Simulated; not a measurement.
# Si3C2: from a guess to a relaxed structure

Where does this trial cell of Si3C2 go when cell and atoms are let free?

Computed with an electronic-structure code (DFT PBE, scalar-relativistic, plane waves, PAW, unless a step's input says otherwise).

### 1 The structure to begin with

The structure is cubic, space group Pm-3m (No. 221). Conventional cell: a = 4.150 Å, b = 4.150 Å, c = 4.150 Å, α = 90.00°, β = 90.00°, γ = 90.00°. Around Si (site symmetry 4/mmm) lie 2 C at 2.07 Å. Around C (site symmetry m-3m) lie 12 Si at 2.93 Å. Around C (site symmetry m-3m) lie 6 Si at 2.07 Å.

As a file:

```cif
data_structure
_symmetry_space_group_name_H-M 'P 1'
_symmetry_Int_Tables_number 1
_cell_length_a 4.1500
_cell_length_b 4.1500
_cell_length_c 4.1500
_cell_angle_alpha 90.000
_cell_angle_beta 90.000
_cell_angle_gamma 90.000
_cell_volume 71.47
loop_
_atom_site_label
_atom_site_type_symbol
_atom_site_fract_x
_atom_site_fract_y
_atom_site_fract_z
_atom_site_occupancy
Si1 Si 0.50000 0.00000 0.00000 1
Si2 Si 0.00000 0.50000 0.00000 1
Si3 Si 0.00000 0.00000 0.50000 1
C1 C 0.50000 0.50000 0.50000 1
C2 C 0.00000 0.00000 0.00000 1
```

Recipe of the guess: species swapped into a database cell of Tl2F3 (Pm-3m, No. 221), with C on the Tl sites and Si on the F sites. The dimensions are guesses.

### 2 The guess as it stands, on a coarse mesh

The input, input.yaml:

```yaml
crystal:
  lattice:
    - [4.14999867, 0.0, 0.0]
    - [0.0, 4.14999867, 0.0]
    - [0.0, 0.0, 4.14999867]
  atoms:
    - { symbol: Si, position: [0.5, 0.0, 0.0] }
    - { symbol: Si, position: [0.0, 0.5, 0.0] }
    - { symbol: Si, position: [0.0, 0.0, 0.5] }
    - { symbol: C, position: [0.5, 0.5, 0.5] }
    - { symbol: C, position: [0.0, 0.0, 0.0] }
basis:
  ecutwfc: 420
kpoints:
  mp_grid: { grid: [4, 4, 4] }
hamiltonian:
  xc: pbe
scf:
  occupations: { method: gaussian, width: 0.1 }
  lower_state_search: "off"
output:
  forces: true
  stress: true
  eigenvalues: true
```

Launch:

```
$ dft run input.yaml --threads 1 --pin off --max-ram 2560MiB --backend cpu --events-out ev --progress --plain --runs-dir out
```

The program printed, shortened:

```text
Warning: RAYON_NUM_THREADS=1 ignored (pool sized by the plan → 1); use --threads N
[...]
Pseudopotentials: kind: paw
Pseudopotential: Si, paw, valence charge 4, recommended cutoff 420 eV (normal), Si.paw
Pseudopotential: C, paw, valence charge 4, recommended cutoff 420 eV (normal), C.paw
Functional definition: PBE
[...]
Crystal: 5 atoms, lattice volume = 71.473 Å³
Basis set: ecut = 420 eV, 1365 PW (Γ), exchange–correlation on 60×60×60 points (8 copies of the dense FFT grid, shifted against one another)
Bands: 15, of which v1, the nominal top of the filled ones, is band 10 counted from 1 (9 counted from 0)
Symmetry: 48 space group operations
Space group: Pm-3m (ITA 221), of the structure as read, at distance tolerance 4.1e-5 Å
[...]
Entropy (-TS):   -0.016091 eV (-3.218 meV/atom)
Fermi energy:    7.571909 eV
[...]
--- Forces (eV/Å), atoms counted from 1 ---
  atom   1  Si    -0.00000000     0.00000000    -0.00000000
  atom   2  Si    -0.00000000     0.00000000    -0.00000000
  atom   3  Si    -0.00000000    -0.00000000     0.00000000
  atom   4  C      0.00000000     0.00000000     0.00000000
  atom   5  C      0.00000000     0.00000000     0.00000000
[...]
--- Stress (GPa, compression-positive) ---
       -8.751217       0.000000       0.000000
        0.000000      -8.751217       0.000000
        0.000000       0.000000      -8.751217
  P = ⅓ Tr σ = -8.7512 GPa (-87.512 kbar)
--- Band table (eV; the first three rows and the last of 10) ---
  k-point 0: bands = ["-7.3512", "-1.5892", "1.0648", "1.0648", "1.0648", "3.1877", "3.1877", "5.1549", "6.7194", "6.7194", "6.7194", "10.6443", "10.6443", "10.6443", "12.6781"]
[...]
```

Wall time 1.5 s (1 thread of Arm Neoverse N1, shared host); peak memory 0.28 GiB.

Read-out: pressure -8.8 GPa, largest force 0.00 eV/Å, gap on this mesh none (metal). A guess like this is first relaxed loosely on the coarse mesh.

### 3 Spin check on a coarse mesh

Changes to input.yaml since step 2:

```diff
@@ -9,4 +9,4 @@
     - { symbol: Si, position: [0.0, 0.0, 0.5] }
-    - { symbol: C, position: [0.5, 0.5, 0.5] }
-    - { symbol: C, position: [0.0, 0.0, 0.0] }
+    - { symbol: C, position: [0.5, 0.5, 0.5], spin: 1.0 }
+    - { symbol: C, position: [0.0, 0.0, 0.0], spin: 1.0 }
 basis:
@@ -24 +24,4 @@
   eigenvalues: true
+  populations: true
+magnetization:
+  spin_polarized: true
```

Launch:

```
$ dft run input.yaml --threads 1 --pin off --max-ram 2560MiB --backend cpu --events-out ev --progress --plain --runs-dir out
```

The program printed, shortened:

```text
[...]
SCF converged after 17 iterations
Magnetization: 0.0000 μB (10.0000 up, 10.0000 down)
Absolute magnetization: 0.0000 μB (∫|ρ↑−ρ↓|, with the PAW one-centre terms)
Spin contamination: 0.0000 ħ² per cell (⟨S²⟩ above its minimum at these occupations)
[...]
  k-point 0 ↑: bands = ["-7.3512", "-1.5892", "1.0648", "1.0648", "1.0648", "3.1878", "3.1878", "5.1549", "6.7194", "6.7194", "6.7194", "10.6443", "10.6443", "10.6443", "12.6781", "12.6781"]
[...]
--- Löwdin populations: 5 sites ---
  site symbol       q [e]    m [muB]
     0     Si      3.4527     0.0000
     1     Si      3.4527     0.0000
     2     Si      3.4527     0.0000
     3      C      4.5684    -0.0000
     4      C      4.7906     0.0000
  spilling = 0.014152 (of n_electrons = 20.000000)
```

Wall time 5.6 s (1 thread of Arm Neoverse N1, shared host); peak memory 0.29 GiB.

By site:

```tsv
atom	Löwdin electrons
Si1	3.45
Si2	3.45
Si3	3.45
C4	4.57
C5	4.79
```

The Löwdin counts miss 0.28 of the 20 electrons, which the atomic orbitals do not span, so they are no charges.

The same cell is solved with trial moments on C. The largest site moment that stays is 0.00 μB and the cell's total 0.00 μB. The workflow keeps spin only above 0.25 μB on a site, so the next run goes without spin.

### 4 Rough relaxation on the coarse mesh

Changes to input.yaml since step 3:

```diff
@@ -9,4 +9,4 @@
     - { symbol: Si, position: [0.0, 0.0, 0.5] }
-    - { symbol: C, position: [0.5, 0.5, 0.5], spin: 1.0 }
-    - { symbol: C, position: [0.0, 0.0, 0.0], spin: 1.0 }
+    - { symbol: C, position: [0.5, 0.5, 0.5] }
+    - { symbol: C, position: [0.0, 0.0, 0.0] }
 basis:
@@ -24,4 +24,6 @@
   eigenvalues: true
-  populations: true
-magnetization:
-  spin_polarized: true
+relax:
+  adjacent_minimum: "off"
+  f_tol: 0.04
+  max_steps: 70
+  cell: { stress_tol: 0.4 }
```

Launch:

```
$ dft run input.yaml --threads 1 --pin off --max-ram 2560MiB --backend cpu --events-out ev --progress --plain --runs-dir out
```

The program printed:

```text
Warning: RAYON_NUM_THREADS=1 ignored (pool sized by the plan → 1); use --threads N
Engine: dft, aarch64-unknown-linux-gnu
[... 4 set-up lines as earlier in the session ...]
  parameter kappa = 0.804
  parameter beta = 0.06672455060314922
  exchange = pbe_x(kappa = kappa, mu = beta*pi^2/3)
  correlation = pbe_c(beta = beta)
Crystal: 5 atoms, lattice volume = 71.473 Å³
Basis set: ecut = 420 eV, 1365 PW (Γ), exchange–correlation on 60×60×60 points (8 copies of the dense FFT grid, shifted against one another)
Bands: 15, of which v1, the nominal top of the filled ones, is band 10 counted from 1 (9 counted from 0)
[... 2 set-up lines as earlier in the session ...]
k-points: 10 of 64
Non-local potential: Si, projectors of the file, l = 0: 2, l = 1: 2, l = 2: 2
Non-local potential: C, projectors of the file, l = 0: 2, l = 1: 2, l = 2: 1
PAW form: soft (Blöchl's): semilocal exchange-correlation on the pseudo side does not see the compensation charge
PAW one-centre angular grid: Si, 110 points (default); XC on 64 Gauss nodes
PAW one-centre angular grid: C, 110 points (default); XC on 64 Gauss nodes
Initial density: superposition of atomic densities (neutral atoms: chi_scale 0, normalization atom), corrected by the library's trained network
Initial wavefunctions: pseudopotential atomic-orbital guess
Functional: x = pbe(κ = 0.804, μ = 0.2195149727645171), c = pbe(β = 0.06672455060314922)
SCF iter   1: F=—  HF=-2399.917745 eV  |F-HF|=—  |Δ(HF+E_count)|=         —  Δρ=1.14e-2  dr2=1.93e-1  ethr=1.77e-3  ⟨swp⟩=5.4  Hψ=857  notcnv=0
preconditioner: auto → Resta (q_TF=auto, 2.207 Å⁻¹)  ε∞=7.1  [insulator: Δε(μ)=0.177 eV  Ē_g=7.923 eV  σ=0.100 eV  W_gap=0.78  n_scr=18 (ndim 8)  ℏωp=19.6 eV  f_vac=0.000  D(μ)=2.36/eV (n_scr^D=18)  ε∞_Penn≈7.1]
SCF iter   2: F=—  HF=-2399.891470 eV  |F-HF|=—  |Δ(HF+E_count)|=   2.63e-2  Δρ=5.19e-3  dr2=4.22e-2  ethr=9.67e-4  ⟨swp⟩=1.0  Hψ=230  notcnv=0  defer=1
SCF iter   3: F=—  HF=-2399.884468 eV  |F-HF|=—  |Δ(HF+E_count)|=   7.00e-3  Δρ=6.68e-4  dr2=2.36e-4  ethr=2.11e-4  ⟨swp⟩=1.7  Hψ=166  notcnv=0  defer=1
SCF iter   4: F=—  HF=-2399.884428 eV  |F-HF|=—  |Δ(HF+E_count)|=   4.02e-5  Δρ=1.46e-4  dr2=2.84e-5  ethr=1.18e-6  ⟨swp⟩=2.1  Hψ=228  notcnv=0  defer=1
SCF iter   5: F=—  HF=-2399.884418 eV  |F-HF|=—  |Δ(HF+E_count)|=   9.95e-6  Δρ=3.05e-5  dr2=1.19e-6  ethr=1.42e-7  ⟨swp⟩=2.1  Hψ=198  notcnv=0  defer=2
SCF iter   6: F=-2399.884418 eV  HF=-2399.884418 eV  |F-HF|=9.56e-9  |Δ(HF+E_count)|=   1.81e-7  Δρ=5.33e-6  dr2=2.12e-8  ethr=5.00e-10  ⟨swp⟩=7.7  Hψ=782  notcnv=0
SCF 1 converged in 6 iterations: F = -2399.884418 eV  dr2 = 2.12e-8
relax step   1: F+E_penalty+E_count = -2399.88441804 eV  Δ(F+E_penalty+E_count) = +0.000e0 eV  max|allowed force component| = 2.535e-29 eV/Å  Δτ_max = 0.0000 Å  P = -8.751 GPa  Ω = 71.473 Å³  (6 SCF iters, dr2 threshold 1.00e-7 eV, accepted)
Crystal: 5 atoms, lattice volume = 66.760 Å³
Basis set: ecut = 420 eV, 1309 PW (Γ), exchange–correlation on 60×60×60 points (8 copies of the dense FFT grid, shifted against one another)
Initial density: handed on by an earlier stage of this run
Initial wavefunctions: those handed on with the density
iter 1 solved again at ethr=4.75e-4 eV; its pass at ethr=3.10e-3 eV (dr2=9.50e-2 eV) is discarded
SCF iter   1: F=—  HF=-2400.092171 eV  |F-HF|=—  |Δ(HF+E_count)|=         —  Δρ=9.10e-3  dr2=9.72e-2  ethr=4.75e-4  ⟨swp⟩=1.0  Hψ=987  notcnv=0
preconditioner: auto → Kerker (q_TF=auto, 2.232 Å⁻¹)  [metal: Δε(μ)=0.037 eV  Ē_g=8.306 eV  σ=0.100 eV  W_gap=0.20  n_scr=18 (ndim 8)  ℏωp=20.3 eV  f_vac=0.000  D(μ)=4.24/eV (n_scr^D=32)]
SCF iter   2: F=—  HF=-2400.073778 eV  |F-HF|=—  |Δ(HF+E_count)|=   1.84e-2  Δρ=3.86e-3  dr2=2.06e-2  ethr=4.75e-4  ⟨swp⟩=1.8  Hψ=194  notcnv=0
SCF iter   3: F=—  HF=-2400.068541 eV  |F-HF|=—  |Δ(HF+E_count)|=   5.24e-3  Δρ=6.67e-4  dr2=3.78e-4  ethr=1.03e-4  ⟨swp⟩=2.0  Hψ=216  notcnv=0
SCF iter   4: F=—  HF=-2400.068418 eV  |F-HF|=—  |Δ(HF+E_count)|=   1.22e-4  Δρ=8.49e-5  dr2=5.97e-6  ethr=1.89e-6  ⟨swp⟩=2.3  Hψ=250  notcnv=0
iter 5 did not close the SCF: its close was put off for the readings that it lacked (scf_convergence_deferred on its scf_iter line)
SCF iter   5: F=-2400.068418 eV  HF=-2400.068418 eV  |F-HF|=1.70e-8  |Δ(HF+E_count)|=   6.03e-7  Δρ=1.89e-5  dr2=2.48e-7  ethr=2.98e-8  ⟨swp⟩=2.5  Hψ=240  notcnv=0
SCF iter   6: F=-2400.068418 eV  HF=-2400.068418 eV  |F-HF|=1.24e-9  |Δ(HF+E_count)|=   6.76e-9  Δρ=3.23e-6  dr2=6.42e-9  ethr=1.24e-9  ⟨swp⟩=2.8  Hψ=665  notcnv=0
the search or the solves at the SCF's close seem to have found levels that the self-consistency loop had missed (the run counts 1). By its estimate they hold under 1e-12 electrons; where the run keeps them, the occupations were computed again with them
SCF 2 converged in 6 iterations: F = -2400.068418 eV  dr2 = 6.42e-9
relax step   2: F+E_penalty+E_count = -2400.06841787 eV  Δ(F+E_penalty+E_count) = -1.840e-1 eV  max|allowed force component| = 6.212e-31 eV/Å  Δτ_max = 0.0000 Å  P = -3.145 GPa  Ω = 66.760 Å³  energy of the carried Pulay correction = +4.398e-3 eV  (6 SCF iters, dr2 threshold 5.00e-7 eV, accepted)
Crystal: 5 atoms, lattice volume = 64.380 Å³
Basis set: ecut = 420 eV, 1237 PW (Γ), exchange–correlation on 60×60×60 points (8 copies of the dense FFT grid, shifted against one another)
iter 1 solved again at ethr=1.48e-4 eV; its pass at ethr=3.10e-3 eV (dr2=2.96e-2 eV) is discarded
SCF iter   1: F=—  HF=-2400.098966 eV  |F-HF|=—  |Δ(HF+E_count)|=         —  Δρ=5.16e-3  dr2=3.05e-2  ethr=1.48e-4  ⟨swp⟩=1.0  Hψ=960  notcnv=0
preconditioner: auto → Kerker (q_TF=auto, 2.245 Å⁻¹)  [metal: Δε(μ)=0.038 eV  Ē_g=8.489 eV  σ=0.100 eV  W_gap=0.20  n_scr=18 (ndim 8)  ℏωp=20.7 eV  f_vac=0.000  D(μ)=5.17/eV (n_scr^D=56)]
SCF iter   2: F=—  HF=-2400.093272 eV  |F-HF|=—  |Δ(HF+E_count)|=   5.69e-3  Δρ=2.21e-3  dr2=6.65e-3  ethr=1.48e-4  ⟨swp⟩=1.4  Hψ=181  notcnv=0
SCF iter   3: F=—  HF=-2400.091619 eV  |F-HF|=—  |Δ(HF+E_count)|=   1.65e-3  Δρ=3.62e-4  dr2=1.04e-4  ethr=3.32e-5  ⟨swp⟩=2.1  Hψ=221  notcnv=0
SCF iter   4: F=—  HF=-2400.091567 eV  |F-HF|=—  |Δ(HF+E_count)|=   5.17e-5  Δρ=4.15e-5  dr2=1.52e-6  ethr=5.21e-7  ⟨swp⟩=2.4  Hψ=250  notcnv=0
iter 5 did not close the SCF: its close was put off for the readings that it lacked (scf_convergence_deferred on its scf_iter line)
SCF iter   5: F=-2400.091567 eV  HF=-2400.091567 eV  |F-HF|=2.43e-9  |Δ(HF+E_count)|=   1.87e-7  Δρ=9.93e-6  dr2=5.91e-8  ethr=7.61e-9  ⟨swp⟩=2.4  Hψ=234  notcnv=0
SCF iter   6: F=-2400.091567 eV  HF=-2400.091567 eV  |F-HF|=2.02e-10  |Δ(HF+E_count)|=   1.47e-9  Δρ=1.64e-6  dr2=1.58e-9  ethr=2.96e-10  ⟨swp⟩=2.5  Hψ=565  notcnv=0
the search or the solves at the SCF's close seem to have found levels that the self-consistency loop had missed (the run counts 1). By its estimate they hold under 1e-12 electrons; where the run keeps them, the occupations were computed again with them
SCF 3 converged in 6 iterations: F = -2400.091567 eV  dr2 = 1.58e-9
relax step   3: F+E_penalty+E_count = -2400.09156666 eV  Δ(F+E_penalty+E_count) = -2.315e-2 eV  max|allowed force component| = 1.959e-30 eV/Å  Δτ_max = 0.0000 Å  P = +0.414 GPa  Ω = 64.380 Å³  energy of the carried Pulay correction = +6.735e-3 eV  (6 SCF iters, dr2 threshold 5.00e-7 eV, accepted)
Crystal: 5 atoms, lattice volume = 64.638 Å³
iter 1 solved again at ethr=1.95e-6 eV; its pass at ethr=3.10e-3 eV (dr2=3.90e-4 eV) is discarded
SCF iter   1: F=—  HF=-2400.091774 eV  |F-HF|=—  |Δ(HF+E_count)|=         —  Δρ=5.85e-4  dr2=3.97e-4  ethr=1.95e-6  ⟨swp⟩=1.0  Hψ=835  notcnv=0
preconditioner: auto → Kerker (q_TF=auto, 2.244 Å⁻¹)  [metal: Δε(μ)=0.044 eV  Ē_g=8.438 eV  σ=0.100 eV  W_gap=0.24  n_scr=18 (ndim 8)  ℏωp=20.7 eV  f_vac=0.000  D(μ)=5.02/eV (n_scr^D=56)]
SCF iter   2: F=—  HF=-2400.091673 eV  |F-HF|=—  |Δ(HF+E_count)|=   1.02e-4  Δρ=2.48e-4  dr2=8.50e-5  ethr=1.95e-6  ⟨swp⟩=1.4  Hψ=180  notcnv=0
SCF iter   3: F=—  HF=-2400.091652 eV  |F-HF|=—  |Δ(HF+E_count)|=   2.10e-5  Δρ=4.16e-5  dr2=1.24e-6  ethr=4.25e-7  ⟨swp⟩=2.1  Hψ=222  notcnv=0
iter 4 did not close the SCF: its close was put off for the readings that it lacked (scf_convergence_deferred on its scf_iter line)
SCF iter   4: F=-2400.091651 eV  HF=-2400.091651 eV  |F-HF|=1.29e-8  |Δ(HF+E_count)|=   3.35e-7  Δρ=4.46e-6  dr2=2.45e-8  ethr=6.18e-9  ⟨swp⟩=2.4  Hψ=254  notcnv=0
iter 5 did not close the SCF: its close was put off for the readings that it lacked (scf_convergence_deferred on its scf_iter line)
SCF iter   5: F=-2400.091651 eV  HF=-2400.091651 eV  |F-HF|=6.00e-11  |Δ(HF+E_count)|=   3.33e-9  Δρ=1.13e-6  dr2=7.58e-10  ethr=1.22e-10  ⟨swp⟩=2.4  Hψ=231  notcnv=0
SCF iter   6: F=-2400.091651 eV  HF=-2400.091651 eV  |F-HF|=3.18e-12  |Δ(HF+E_count)|=  3.59e-11  Δρ=1.75e-7  dr2=1.60e-11  ethr=3.79e-12  ⟨swp⟩=1.0  Hψ=445  notcnv=0
SCF 4 converged in 6 iterations: F = -2400.091651 eV  dr2 = 1.60e-11
relax step   4: F+E_penalty+E_count = -2400.09165124 eV  Δ(F+E_penalty+E_count) = -8.457e-5 eV  max|allowed force component| = 2.067e-30 eV/Å  Δτ_max = 0.0000 Å  P = +0.010 GPa  Ω = 64.638 Å³  energy of the carried Pulay correction = +6.477e-3 eV  (6 SCF iters, dr2 threshold 4.29e-7 eV, accepted)
Basis set: ecut = 420 eV, 1237 PW (Γ), exchange–correlation on 54×54×54 points (8 copies of the dense FFT grid, shifted against one another)
Initial wavefunctions: pseudopotential atomic-orbital guess (no wavefunctions were taken with the density)
iter 1 solved again at ethr=6.26e-7 eV; its pass at ethr=3.10e-3 eV (dr2=1.25e-4 eV) is discarded
SCF iter   1: F=—  HF=-2400.087827 eV  |F-HF|=—  |Δ(HF+E_count)|=         —  Δρ=2.13e-4  dr2=6.05e-6  ethr=6.26e-7  ⟨swp⟩=3.1  Hψ=1265  notcnv=0
preconditioner: auto → Kerker (q_TF=auto, 2.244 Å⁻¹)  [metal: Δε(μ)=0.044 eV  Ē_g=8.441 eV  σ=0.100 eV  W_gap=0.24  n_scr=18 (ndim 8)  ℏωp=20.7 eV  f_vac=0.000  D(μ)=5.01/eV (n_scr^D=56)]
SCF iter   2: F=—  HF=-2400.087731 eV  |F-HF|=—  |Δ(HF+E_count)|=   9.58e-5  Δρ=1.11e-4  dr2=1.24e-6  ethr=3.02e-8  ⟨swp⟩=2.2  Hψ=245  notcnv=0
SCF iter   3: F=—  HF=-2400.087730 eV  |F-HF|=—  |Δ(HF+E_count)|=   7.02e-7  Δρ=1.14e-5  dr2=2.29e-8  ethr=6.20e-9  ⟨swp⟩=2.1  Hψ=242  notcnv=0
iter 4 did not close the SCF: its close was put off for the readings that it lacked (scf_convergence_deferred on its scf_iter line)
SCF iter   4: F=-2400.087730 eV  HF=-2400.087730 eV  |F-HF|=5.46e-12  |Δ(HF+E_count)|=   3.61e-8  Δρ=8.39e-7  dr2=1.97e-10  ethr=1.15e-10  ⟨swp⟩=2.6  Hψ=260  notcnv=0
iter 5 did not close the SCF: its close was put off for the readings that it lacked (scf_convergence_deferred on its scf_iter line)
SCF iter   5: F=-2400.087730 eV  HF=-2400.087730 eV  |F-HF|=3.64e-12  |Δ(HF+E_count)|=  2.41e-11  Δρ=1.76e-7  dr2=7.63e-12  ethr=1.00e-12  ⟨swp⟩=2.3  Hψ=236  notcnv=0
SCF iter   6: F=-2400.087730 eV  HF=-2400.087730 eV  |F-HF|=9.09e-13  |Δ(HF+E_count)|=  3.64e-12  Δρ=2.09e-8  dr2=2.09e-13  ethr=1.00e-12  ⟨swp⟩=1.3  Hψ=355  notcnv=0
SCF 5 converged in 6 iterations: F = -2400.087730 eV  dr2 = 2.09e-13
relax step   5: F+E_penalty+E_count = -2400.08773032 eV  Δ(F+E_penalty+E_count) = +3.921e-3 eV  max|allowed force component| = 1.049e-30 eV/Å  Δτ_max = 0.0000 Å  P = -0.097 GPa  Ω = 64.638 Å³  stress off target by 9.72e-2 GPa  SCF on the basis re-selected at this cell (its energy is not comparable with the rows above)  (6 SCF iters)
basis re-selected at this cell: Δ(F+E_penalty+E_count) = +3.921e-3 eV, ΔP = -0.107 GPa vs the last step (what re-selecting the basis moved, of the pressure what is left beyond the Pulay correction that the steps carried, after the strain that the cell walked since its last selection, with what the two solves' SCF thresholds leave and, on support functions, any second-order correction that the steps lacked; it is no measure of the basis error at this ecutwfc). The dense FFT grid was sized anew with the basis: this SCF ran on 27×27×27 points, the steps before it on 30×30×30, so part of this shift can come from that change (see relax.cell in the input reference). This SCF's stress stands 9.72e-2 GPa from its target on what of the cell is left free (relax.cell.stress_tol is 4.00e-1 GPa) and its largest allowed force component is 1.05e-30 eV/Å (relax.f_tol is 4.00e-2 eV/Å): within both
SCF converged after 6 iterations
Free energy (F): -2400.087730 eV
Harris-Foulkes:  -2400.087730 eV  (|F-HF|=9.09e-13)
Internal energy: -2400.062644 eV  (E = F + TS)
E sigma→0 (E₀):  -2400.075187 eV
Entropy (-TS):   -0.025087 eV (-5.017 meV/atom)
Fermi energy:    8.789585 eV
--- Per-component energies (eV) ---
  E_band       = 55.186607
  E_kinetic    = 284.685102
  E_local      = -220.866169  (includes V_loc(G=0)·N_el)
  E_nonlocal   = 133.111077
  E_hartree    = 65.118959
  E_xc         = -259.997020
  E_vxc        = -256.835208  (∫ρ·V_xc dr)
  E_paw        = -1731.693991  (= ΣΔE_a)
  E_vpaw       = -15.146141  (= ΣTr[D̂ρ^β])
  E_aug_tail   = 0.000030  (compensation charges beyond the density's cutoff)
  E_ewald      = -670.420632
  E_smearing   = -0.025087  (= −TS)
  E_closure    = 0.000000  (closes the sum)
  Σ components = -2400.087730   (vs F -2400.087730, Δ=0.00e0)
--- Forces (eV/Å), atoms counted from 1 ---
  atom   1  Si    -0.00000000     0.00000000    -0.00000000
  atom   2  Si    -0.00000000     0.00000000     0.00000000
  atom   3  Si    -0.00000000    -0.00000000    -0.00000000
  atom   4  C      0.00000000    -0.00000000    -0.00000000
  atom   5  C      0.00000000    -0.00000000    -0.00000000
  max |Σ_I F_I| component: 1.33e-30 eV/Å
--- Stress (GPa, compression-positive) ---
       -0.097212       0.000000       0.000000
        0.000000      -0.097212       0.000000
        0.000000       0.000000      -0.097212
  P = ⅓ Tr σ = -0.0972 GPa (-0.972 kbar)
--- Band table (eV; the first three rows and the last of 10) ---
  k-point 0: bands = ["-7.0179", "-0.6831", "1.6623", "1.6623", "1.6623", "4.5527", "4.5527", "6.8863", "7.7701", "7.7701", "7.7701", "12.1735", "12.1735", "12.1735", "13.9196"]
  k-point 1: bands = ["-6.6735", "-1.7185", "1.2247", "1.9208", "1.9208", "4.7386", "4.9223", "7.1439", "7.1439", "7.6455", "9.5631", "10.2814", "11.1401", "11.1401", "13.3567"]
  k-point 2: bands = ["-6.1903", "-2.8722", "1.6347", "2.2453", "2.2453", "3.5151", "5.4497", "6.3762", "6.3762", "8.8769", "10.7948", "11.0751", "11.7766", "11.7766", "11.7927"]
  k-point 9: bands = ["-4.9011", "-0.4189", "-0.4189", "-0.4189", "-0.2382", "3.3633", "3.3633", "3.3633", "11.3089", "11.3089", "11.3089", "12.2273", "12.2273", "12.2273", "14.7797"]
--- Relaxed structure (4 steps of the walk, 4 accepted, 1 SCFs on fresh bases) ---
  F+E_penalty+E_count = -2400.08773032 eV   max|allowed force component| = 1.049e-30 eV/Å   (the final SCF, on the basis selected at the relaxed cell)
  cell:  # Å, volume = 64.6384 Å³
    - [4.013255557808386, -2.8888949165808534e-34, 1.300002712461384e-33]
    - [7.382731453484404e-34, 4.013255557808386, 0.0]
    - [1.6851887013388314e-33, -1.2839532962581572e-34, 4.013255557808386]
  atoms:
    - { symbol: Si, position: [0.5, -2.351336910563811e-34, 9.281593068014752e-35] }
    - { symbol: Si, position: [-2.4132141976840853e-34, 0.5, 9.281593068014843e-35] }
    - { symbol: Si, position: [8.724697483934322e-34, -8.539065622574012e-34, 0.5] }
    - { symbol: C, position: [0.5, 0.5, 0.5] }
    - { symbol: C, position: [1.3984266889142717e-33, -7.301519880172006e-34, 5.094956677956082e-48] }
```

Wall time 7.6 s (1 thread of Arm Neoverse N1, shared host); peak memory 0.3 GiB.

Relaxation path:

```
step  E - E(step 1) (eV/cell)  largest force component (eV/Å)  pressure (GPa)  volume (Å³)
   1                   0.0000                          0.0000           -8.75        71.47
   2                  -0.1840                          0.0000           -3.14        66.76
   3                  -0.2071                          0.0000            0.41        64.38
   4                  -0.2072                          0.0000            0.01        64.64
   5                  -0.2033                          0.0000           -0.10        64.64
```

Step 1 is the start. Step 5 repeats the geometry before it on a plane-wave basis chosen anew for that cell, so its energy need not be comparable with the rows above.

|  | before | after | change |
| --- | --- | --- | --- |
| a (Å) | 4.150 | 4.013 | -3.3 % |
| b (Å) | 4.150 | 4.013 | -3.3 % |
| c (Å) | 4.150 | 4.013 | -3.3 % |
| volume (Å³/atom) | 14.29 | 12.93 | -9.6 % |
| shortest distance (Å) | 2.075 | 2.007 | -3.3 % |
| space group (0.01 Å) | Pm-3m | Pm-3m | same |

Forces and stress were held to the start's 48 operations: a distortion of lower symmetry was not tested.

(Continued in part 2 of 2.)
